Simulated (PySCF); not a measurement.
# C6H10OSi: runs on many settings, part 2 of 2

PySCF 2.14.0. Atoms count from 0.

## (5) J couplings: PBE0/6-31G

Job settings and geometry (Å):

```
{"job": {"kind": "j", "xc": "PBE0", "basis": "6-31G", "scf": {"damp": 0.3}}, "charge": 0, "multiplicity": 1}
O      0.402895     1.508078     1.266245
C     -0.430587     0.744212     0.833358
C     -1.883834     0.906184     0.804030
C     -2.434351    -0.072713     0.083889
C     -1.427935    -1.032726    -0.457017
C     -0.097889    -0.566082     0.151856
C      1.067702    -0.353565    -0.802259
Si     2.531891     0.553580     0.043318
H     -2.388937     1.730114     1.275289
H     -3.485619    -0.189442    -0.123538
H     -1.681832    -2.061908    -0.195577
H     -1.406613    -0.974028    -1.548583
H      0.218721    -1.261380     0.936720
H      1.396769    -1.318322    -1.188922
H      0.725540     0.231213    -1.658009
H      2.482307     1.998161    -0.129708
H      3.705292     0.080601    -0.717960
H      2.697722     0.084340     1.415211
```

Level: PBE0/6-31G indirect spin-spin coupling, non-relativistic, gas phase.

Standard output:

```text
damping 0.30 in the first 6 cycles
final grid: 144104 points
cycle   1  E = -598.5879128038  dE =  1.292e+00  |g| = 7.708e-01  |ddm| = 4.063e+00
cycle   2  E = -598.5423111314  dE =  4.560e-02  |g| = 9.459e-01  |ddm| = 2.037e+00
cycle   3  E = -598.5028885188  dE =  3.942e-02  |g| = 1.033e+00  |ddm| = 2.202e+00
cycle   4  E = -598.3436445963  dE =  1.592e-01  |g| = 1.335e+00  |ddm| = 2.839e+00
cycle   5  E = -598.2926402490  dE =  5.100e-02  |g| = 1.420e+00  |ddm| = 3.225e+00
cycle   6  E = -594.4080256474  dE =  3.885e+00  |g| = 3.381e+00  |ddm| = 5.117e+00
cycle   7  E = -568.7516301663  dE =  2.566e+01  |g| = 7.620e+00  |ddm| = 1.747e+01
cycle   8  E = -597.2978484244  dE = -2.855e+01  |g| = 2.553e+00  |ddm| = 1.675e+01
cycle   9  E = -598.1020509328  dE = -8.042e-01  |g| = 1.369e+00  |ddm| = 2.401e+00
cycle  10  E = -598.6068757538  dE = -5.048e-01  |g| = 6.996e-01  |ddm| = 1.714e+00
cycle  11  E = -598.7017867673  dE = -9.491e-02  |g| = 2.918e-01  |ddm| = 1.008e+00
cycle  12  E = -598.7214453379  dE = -1.966e-02  |g| = 1.043e-01  |ddm| = 4.705e-01
cycle  13  E = -598.7240837293  dE = -2.638e-03  |g| = 4.277e-02  |ddm| = 1.554e-01
cycle  14  E = -598.7245248903  dE = -4.412e-04  |g| = 1.079e-02  |ddm| = 5.183e-02
cycle  15  E = -598.7245493219  dE = -2.443e-05  |g| = 3.394e-03  |ddm| = 1.290e-02
cycle  16  E = -598.7245518468  dE = -2.525e-06  |g| = 1.165e-03  |ddm| = 5.251e-03
cycle  17  E = -598.7245522157  dE = -3.689e-07  |g| = 1.956e-04  |ddm| = 2.384e-03
cycle  18  E = -598.7245522264  dE = -1.068e-08  |g| = 6.111e-05  |ddm| = 3.083e-04
cycle  19  E = -598.7245522275  dE = -1.046e-09  |g| = 1.479e-05  |ddm| = 1.117e-04
cycle  20  E = -598.7245522275  dE = -5.184e-11  |g| = 6.278e-06  |ddm| = 2.769e-05
converged SCF energy = -598.7245522275

Indirect spin-spin couplings (Hz)
  i      j    bonds     total        FC       PSO       DSO        SD
  0 O    1 C    1     20.889     3.684    17.365    -0.160         -
  0 O    2 C    2     -0.433    -1.077     0.625     0.019         -
  0 O    3 C    3     -2.739    -3.749     0.957     0.053         -
  0 O    4 C    3      0.603     0.340     0.217     0.045         -
  0 O    5 C    2      0.822    -1.106     1.926     0.002         -
  0 O    6 C    3     -1.757    -2.031     0.288    -0.014         -
  0 O    7 Si   4      1.788     1.397     0.318     0.029     0.044
  0 O    8 H    3     -0.033    -0.414     0.330     0.051         -
  0 O    9 H    4      1.565     0.910     0.433     0.222         -
  0 O   10 H    4     -1.319    -1.619     0.094     0.207         -
  0 O   11 H    4     -2.100    -2.306     0.031     0.175         -
  0 O   12 H    3     -2.719    -3.031     0.264     0.048         -
  0 O   13 H    4      0.193    -0.020     0.018     0.194         -
  0 O   14 H    4      0.173     0.220    -0.066     0.019         -
  0 O   15 H    5     -6.297    -6.112     0.029    -0.214         -
  0 O   16 H    5     -6.154    -6.366     0.006     0.205         -
  0 O   17 H    5     -3.950    -3.906     0.114    -0.158         -
  1 C    2 C    1     64.143    66.390    -2.580     0.333         -
  1 C    3 C    2      2.397     2.766    -0.428     0.060         -
  1 C    4 C    2      5.586     5.655    -0.150     0.080         -
  1 C    5 C    1     51.185    52.544    -1.721     0.363         -
  1 C    6 C    2     -2.454    -2.391    -0.151     0.087         -
  1 C    7 Si   3     -1.164    -1.208     0.034    -0.017     0.027
  1 C    8 H    2      0.385     0.931    -0.433    -0.113         -
  1 C    9 H    3     11.776    12.252    -0.080    -0.396         -
  1 C   10 H    3      2.027     2.204     0.047    -0.224         -
  1 C   11 H    3     -1.543    -1.446     0.010    -0.107         -
  1 C   12 H    2     -7.071    -7.262    -0.095     0.286         -
  1 C   13 H    3      8.648     8.817     0.126    -0.295         -
  1 C   14 H    3      1.471     1.318    -0.068     0.221         -
  1 C   15 H    4      0.833     0.914    -0.045    -0.036         -
  1 C   16 H    4     -0.701    -0.371    -0.002    -0.328         -
  1 C   17 H    4     -0.497    -0.367    -0.182     0.053         -
  2 C    3 C    1     86.520    94.437    -8.144     0.228         -
  2 C    4 C    2     -1.809    -1.491    -0.324     0.006         -
  2 C    5 C    2     15.983    16.220    -0.284     0.047         -
  2 C    6 C    3      0.424     0.443     0.022    -0.040         -
  2 C    7 Si   4      0.505     0.486    -0.016     0.037    -0.002
  2 C    8 H    1    169.502   168.423     0.055     1.024         -
  2 C    9 H    2     -3.941    -2.208    -1.284    -0.449         -
  2 C   10 H    3      8.750     9.129     0.001    -0.379         -
  2 C   11 H    3     10.122    10.459    -0.031    -0.306         -
  2 C   12 H    3     -0.068     0.142    -0.026    -0.185         -
  2 C   13 H    4      0.389     0.591     0.123    -0.324         -
  2 C   15 H    5      0.290     0.373     0.036    -0.119         -
  2 C   16 H    5      0.610     0.811     0.068    -0.268         -
  2 C   17 H    5      0.527     0.640     0.058    -0.171         -
  3 C    4 C    1     48.119    49.391    -1.513     0.241         -
  3 C    5 C    2     -0.964    -0.745    -0.272     0.053         -
  3 C    6 C    3      1.795     1.801     0.032    -0.038         -
  3 C    8 H    2     -3.637    -1.853    -1.305    -0.479         -
  3 C    9 H    1    166.078   165.523    -0.376     0.931         -
  3 C   10 H    2    -10.744   -10.600    -0.059    -0.085         -
  3 C   11 H    2    -12.678   -12.637     0.001    -0.042         -
  3 C   12 H    3      1.900     2.078     0.012    -0.190         -
  3 C   13 H    4     -0.453    -0.301     0.099    -0.251         -
  3 C   15 H    5      0.182     0.317     0.036    -0.171         -
  3 C   17 H    5     -0.173    -0.042     0.059    -0.190         -
  4 C    5 C    1     51.692    51.741    -0.331     0.282         -
  4 C    6 C    2     -1.534    -1.411    -0.155     0.032         -
  4 C    7 Si   3     -7.154    -7.089    -0.036     0.035    -0.064
  4 C    8 H    3      9.103     9.475     0.124    -0.496         -
  4 C    9 H    2      2.002     2.335    -0.071    -0.262         -
  4 C   10 H    1    152.462   150.511     0.931     1.021         -
  4 C   11 H    1    153.267   151.312     0.888     1.068         -
  4 C   12 H    2     -3.529    -3.610     0.055     0.025         -
  4 C   13 H    3      0.879     0.846    -0.025     0.058         -
  4 C   14 H    3      4.361     4.277    -0.086     0.169         -
  4 C   15 H    4     -0.366    -0.238     0.069    -0.197         -
  4 C   16 H    4      1.178     1.301     0.078    -0.201         -
  4 C   17 H    4     -0.504    -0.425     0.085    -0.164         -
  5 C    6 C    1     43.910    43.909    -0.286     0.287         -
  5 C    7 Si   2      2.093     1.912     0.141    -0.025     0.065
  5 C    8 H    3      4.012     4.305     0.127    -0.420         -
  5 C    9 H    3      3.742     3.998     0.149    -0.405         -
  5 C   10 H    2     -3.656    -3.676     0.015     0.005         -
  5 C   11 H    2     -4.333    -4.483     0.098     0.051         -
  5 C   12 H    1    157.047   154.837     0.823     1.387         -
  5 C   13 H    2     -5.082    -5.241     0.067     0.091         -
  5 C   14 H    2     -5.020    -5.176     0.034     0.122         -
  5 C   15 H    3      0.080     0.222     0.005    -0.147         -
  5 C   16 H    3      2.935     3.156     0.035    -0.256         -
  5 C   17 H    3      1.401     1.285    -0.053     0.169         -
  6 C    7 Si   1    -58.024   -57.023     0.536    -0.099    -1.438
  6 C    8 H    4     -0.180    -0.012     0.135    -0.304         -
  6 C   10 H    3      0.848     0.935     0.093    -0.180         -
  6 C   11 H    3      4.354     4.170    -0.061     0.246         -
  6 C   12 H    2     -6.484    -6.696     0.143     0.069         -
  6 C   13 H    1    146.196   143.985     1.161     1.051         -
  6 C   14 H    1    141.354   139.082     1.164     1.107         -
  6 C   15 H    2     -2.439    -2.279     0.000    -0.160         -
  6 C   16 H    2      3.425     3.479    -0.021    -0.033         -
  6 C   17 H    2     -2.025    -1.911     0.015    -0.130         -
  7 Si   9 H    5     -0.448    -0.536    -0.101     0.188     0.001
  7 Si  10 H    4      0.279     0.246    -0.109     0.168    -0.025
  7 Si  12 H    3     -1.951    -1.936    -0.012    -0.047     0.045
  7 Si  13 H    2      7.679     7.534     0.137     0.079    -0.072
  7 Si  14 H    2      8.970     8.963     0.086     0.052    -0.131
  7 Si  15 H    1   -218.556  -218.987     1.088    -0.314    -0.343
  7 Si  16 H    1   -146.013  -146.382     0.889    -0.272    -0.247
  7 Si  17 H    1   -206.232  -206.644     1.043    -0.320    -0.311
  8 H    9 H    3      7.472     8.332     0.069    -0.929         -
  8 H   10 H    4     -4.696    -3.526     0.646    -1.816         -
  8 H   11 H    4     -5.236    -4.119     0.601    -1.718         -
  8 H   12 H    4     -1.052    -0.092     0.608    -1.568         -
  8 H   13 H    5     -0.160     0.679     0.590    -1.428         -
  8 H   14 H    5     -0.479     0.024     0.325    -0.828         -
  8 H   15 H    6     -0.291    -0.006     0.181    -0.467         -
  8 H   16 H    6     -0.772    -0.038     0.289    -1.023         -
  8 H   17 H    6     -0.508    -0.038     0.283    -0.753         -
  9 H   10 H    3      4.266     4.660     0.222    -0.616         -
  9 H   11 H    3      4.035     4.523     0.266    -0.753         -
  9 H   12 H    4     -1.147    -0.239     0.643    -1.551         -
  9 H   13 H    5     -0.535     0.057     0.497    -1.088         -
  9 H   14 H    5     -0.220     0.196     0.312    -0.729         -
  9 H   15 H    6     -0.458     0.053     0.286    -0.797         -
  9 H   16 H    6     -0.661    -0.079     0.300    -0.883         -
  9 H   17 H    6     -0.613    -0.068     0.344    -0.889         -
 10 H   11 H    2    -26.770   -25.979     0.992    -1.783         -
 10 H   12 H    3      6.493     6.077    -0.382     0.798         -
 10 H   13 H    4     -0.158    -0.156    -0.003     0.001         -
 10 H   14 H    4     -0.838    -0.217     0.487    -1.108         -
 10 H   15 H    5     -0.627     0.058     0.383    -1.068         -
 10 H   16 H    5     -0.543    -0.067     0.270    -0.745         -
 10 H   17 H    5     -0.296    -0.024     0.244    -0.516         -
 11 H   12 H    3      0.773     1.938     0.837    -2.002         -
 11 H   14 H    4      0.692    -0.408    -0.879     1.979         -
 11 H   15 H    5     -0.326     0.052     0.174    -0.551         -
 11 H   16 H    5     -0.477    -0.110     0.191    -0.559         -
 11 H   17 H    5     -0.629    -0.064     0.352    -0.917         -
 12 H   13 H    3      6.838     6.618    -0.109     0.329         -
 12 H   14 H    3     12.141    13.511     1.015    -2.385         -
 12 H   15 H    4     -0.735     0.255     0.275    -1.265         -
 12 H   16 H    4     -0.214     0.462     0.120    -0.796         -
 12 H   17 H    4      0.728    -0.238    -0.560     1.526         -
 13 H   14 H    2    -20.072   -19.411     0.852    -1.512         -
 13 H   15 H    3      5.734     7.352     0.374    -1.991         -
 13 H   16 H    3      5.323     4.969    -0.199     0.553         -
 13 H   17 H    3     -0.558     0.088     0.123    -0.769         -
 14 H   15 H    3      5.055     4.940    -0.205     0.321         -
 14 H   16 H    3     -0.358     0.145     0.096    -0.599         -
 14 H   17 H    3      5.498     7.197     0.425    -2.124         -
 15 H   16 H    2      0.605     2.112     0.043    -1.549         -
 15 H   17 H    2     -5.717    -3.578     0.073    -2.212         -
 16 H   17 H    2     -1.462     0.068     0.034    -1.564         -
```

Run time: 45 s. Hardware: 1 thread of Intel Xeon at 2.70GHz, shared host; peak memory 0.65 GiB.

The basis is not made for couplings: without tight functions at the nuclei these values are rough.

Key values: J(Si7,H15) -190.3 Hz, J(C2,H8) 169.5 Hz, J(C3,H9) 166.1 Hz (means over like pairs).

## (6) Nuclear shieldings: BHandHLYP/def2-SVP

Same as in step 5 but for these lines:

```diff
@@ -1,2 +1,2 @@
-{"job": {"kind": "j", "xc": "PBE0", "basis": "6-31G", "scf": {"damp": 0.3}}, "charge": 0, "multiplicity": 1}
+{"job": {"kind": "nmr", "xc": "BHandHLYP", "basis": "def2-SVP", "pop": true}, "charge": 0, "multiplicity": 1}
 O      0.402895     1.508078     1.266245
```

Method: GIAO BHandHLYP/def2-SVP NMR shielding, non-relativistic, gas phase.

Standard output:

```text
coarse grid: 15432 points
cycle   1  E = -598.6483086543  dE =  1.362e+00  |g| = 7.460e-01  |ddm| = 4.392e+00
cycle   2  E = -598.5132173556  dE =  1.351e-01  |g| = 1.159e+00  |ddm| = 2.631e+00
cycle   3  E = -598.7749621425  dE = -2.617e-01  |g| = 8.548e-02  |ddm| = 1.773e+00
cycle   4  E = -598.7765500882  dE = -1.588e-03  |g| = 4.624e-02  |ddm| = 1.456e-01
cycle   5  E = -598.7771202614  dE = -5.702e-04  |g| = 5.656e-03  |ddm| = 6.280e-02
cycle   6  E = -598.7771312042  dE = -1.094e-05  |g| = 2.793e-03  |ddm| = 1.372e-02
cycle   7  E = -598.7771335952  dE = -2.391e-06  |g| = 9.918e-04  |ddm| = 6.235e-03
final grid: 144104 points
cycle   8  E = -598.8446448640  dE = -1.926e-05  |g| = 2.924e-03  |ddm| = 2.080e-02
cycle   9  E = -598.8446443799  dE =  4.842e-07  |g| = 3.549e-03  |ddm| = 6.730e-03
cycle  10  E = -598.8446470479  dE = -2.668e-06  |g| = 5.569e-04  |ddm| = 4.371e-03
cycle  11  E = -598.8446471109  dE = -6.304e-08  |g| = 1.533e-04  |ddm| = 7.198e-04
cycle  12  E = -598.8446471164  dE = -5.429e-09  |g| = 3.240e-05  |ddm| = 3.014e-04
cycle  13  E = -598.8446471167  dE = -3.665e-10  |g| = 1.596e-05  |ddm| = 6.573e-05
converged SCF energy = -598.8446471167

GIAO shielding tensors (ppm)
atom      isotropic    diamagn.    paramagn.     s11        s22        s33       span
  0 O     -204.749     398.561    -603.310   -689.210   -298.153    373.117   1062.327
  1 C      -16.023     255.856    -271.879    -88.056    -44.441     84.428    172.484
  2 C       64.403     250.992    -186.589    -30.317     69.249    154.278    184.595
  3 C       30.557     253.664    -223.107    -95.346     19.941    167.077    262.423
  4 C      157.872     251.139     -93.267    141.483    156.004    176.129     34.646
  5 C      154.572     255.550    -100.977    148.006    148.180    167.531     19.526
  6 C      182.613     245.341     -62.727    168.566    182.419    196.856     28.290
  7 Si     492.898     878.134    -385.235    465.327    482.272    531.097     65.770
  8 H       25.916      31.229      -5.313     24.697     25.240     27.810      3.114
  9 H       24.280      29.476      -5.196     21.762     24.458     26.620      4.858
 10 H       29.313      30.333      -1.020     25.086     27.710     35.141     10.055
 11 H       29.914      32.207      -2.292     25.394     29.764     34.585      9.191
 12 H       29.925      34.051      -4.126     25.165     29.886     34.725      9.560
 13 H       31.063      31.461      -0.398     25.786     29.976     37.427     11.641
 14 H       31.842      32.899      -1.057     27.221     31.109     37.197      9.976
 15 H       27.797      30.034      -2.237     24.267     26.415     32.708      8.441
 16 H       28.278      29.063      -0.786     24.458     26.502     33.872      9.414
 17 H       27.963      30.340      -2.377     25.162     26.325     32.401      7.240
```

Wall time 41 s (1 thread of Intel Xeon at 2.70GHz, shared host); peak memory 0.75 GiB.

The references, computed at this level on geometries of the same kind, shield at (ppm): ¹H TMS 32.00, ¹³C TMS 196.3, ²⁹Si TMS 418.2, ¹⁷O H2O 346.3. Their shielding less the atom's gives the shift. The references are single molecules in the gas phase, so shifts against H2O, NH3, PH3, H3PO4 or CFCl3 are not on the usual liquid scales and can be off by tens of ppm. Atoms listed in one row are averaged.

| atoms | environment | σ (ppm) | δ (ppm) |
| --- | --- | --- | --- |
| C1 | ketone carbonyl carbon | -16.0 | 212.3 |
| C3 | β carbon of a C=C–C=O unit | 30.6 | 165.7 |
| C2 | α carbon of a C=C–C=O unit | 64.4 | 131.9 |
| C5 | sp3 CH α to a carbonyl | 154.6 | 41.7 |
| C4 | allylic sp3 CH2 | 157.9 | 38.4 |
| C6 | sp3 CH2 bonded to Si | 182.6 | 13.7 |
| H9 | hydrogen on a β carbon of a C=C–C=O unit | 24.28 | 7.72 |
| H8 | hydrogen on an α carbon of a C=C–C=O unit | 25.92 | 6.08 |
| H15, H16, H17 | hydrogen on a silicon bonded to C | 28.01 | 3.99 |
| H10 | hydrogen on an allylic sp3 CH2 | 29.31 | 2.69 |
| H11 | hydrogen on an allylic sp3 CH2 | 29.91 | 2.08 |
| H12 | hydrogen on an sp3 CH α to a carbonyl | 29.93 | 2.07 |
| H13 | hydrogen on an sp3 CH2 bonded to Si | 31.06 | 0.94 |
| H14 | hydrogen on an sp3 CH2 bonded to Si | 31.84 | 0.16 |
| O0 | ketone oxygen | -204.7 | 551.0 |
| Si7 | silicon bonded to C, 3 H | 492.9 | -74.7 |

The run also stored atomic charges by several schemes (e):

```csv
atoms,Mulliken,IAO,Hirshfeld,ESP fit
O0,-0.28,-0.44,-0.22,-0.50
C1,0.19,0.39,0.18,0.63
C2,-0.03,-0.21,-0.06,-0.52
C3,-0.05,-0.07,0.01,0.07
C4,0.13,-0.25,-0.07,-0.25
C5,-0.18,-0.14,-0.03,0.17
C6,-0.22,-0.52,-0.16,-0.28
Si7,0.55,0.71,0.32,0.42
```

Mayer bond orders: O0–C1 2.00, C1–C2 1.03, C2–C3 1.76, C3–C4 1.04, C4–C5 1.01, C5–C6 1.04, C6–Si7 0.93, C5–C1 0.96.

Ring of atoms C1, C2, C3, C4, C5: NICS(0) 1.4, NICS(1) -3.3, NICS(1)zz -3.9 ppm (means of both faces).

## (7) Comparing the runs: spin-spin couplings

Couplings (Hz), each a mean over the pairs like the one named, with basis size and wall time:

| run | Si7–H15 | C2–H8 | C3–H9 | C4–H10 | C5–H12 | C4–H11 | C6–H13 | functions | time |
| --- | --- | --- | --- | --- | --- | --- | --- | --- | --- |
| LC-wPBE/MINI | -129.5 | 97.1 | 96.5 | 77.5 | 76.4 | 75.7 | 75.1 | 54 | 24 s |
| PBE0/6-31G | -190.3 | 169.5 | 166.1 | 152.5 | 157.0 | 153.3 | 146.2 | 96 | 45 s |

## (8) Outcome

This closing draws on all 2 parts.

| quantity | value |
| --- | --- |
| largest coupling of the table (LC-wPBE/MINI) | ¹J(Si,H) Si7–H15, -129.5 Hz |
| lowest singlet (CAM-B3LYP/STO-3G) | 3.78 eV (328 nm), f = 0.000 |
| ¹³C shifts against TMS (BHandHLYP/def2-SVP) | 212.3, 165.7, 131.9, 41.7, 38.4, 13.7 ppm |
| ¹H shifts against TMS (BHandHLYP/def2-SVP, means over atoms taken as alike) | 7.72, 6.08, 3.99, 2.69, 2.08, 2.07, 0.94, 0.16 ppm |
| ¹⁷O shifts against H2O (BHandHLYP/def2-SVP) | 551.0 ppm |
| ²⁹Si shifts against TMS (BHandHLYP/def2-SVP) | -74.7 ppm |
| range of J(Si7,H15), mean over like pairs | -190.3 to -129.5 Hz |
| property runs in this session | 5, of which 1 failed and 2 gave unsound results |

**Reading.** Single values in the summary come from the first run of each kind that ended normally (LC-wPBE/MINI; CAM-B3LYP/STO-3G; BHandHLYP/def2-SVP), which need not be the best level. A minimal basis gives no usable values, so read them as a test of settings alone. Of the pairs tabulated at LC-wPBE/MINI, Si7–H15 (mean over like pairs) couples most strongly (-129.5 Hz; Fermi contact -130.2 Hz). Couplings across rotatable bonds belong to this one conformer; where others are populated, the observed values are averages. The first singlet state (HOMO→LUMO 0.92) lies at 3.78 eV and is dark. At BHandHLYP/def2-SVP: The widest tensor belongs to O0: span 1062 ppm, with a paramagnetic part of -603 ppm. The coupling Si7–H15, as a mean over pairs of its kind, runs from -190.3 Hz (PBE0/6-31G) to -129.5 Hz (LC-wPBE/MINI). Couplings from bases without tight functions are rough.
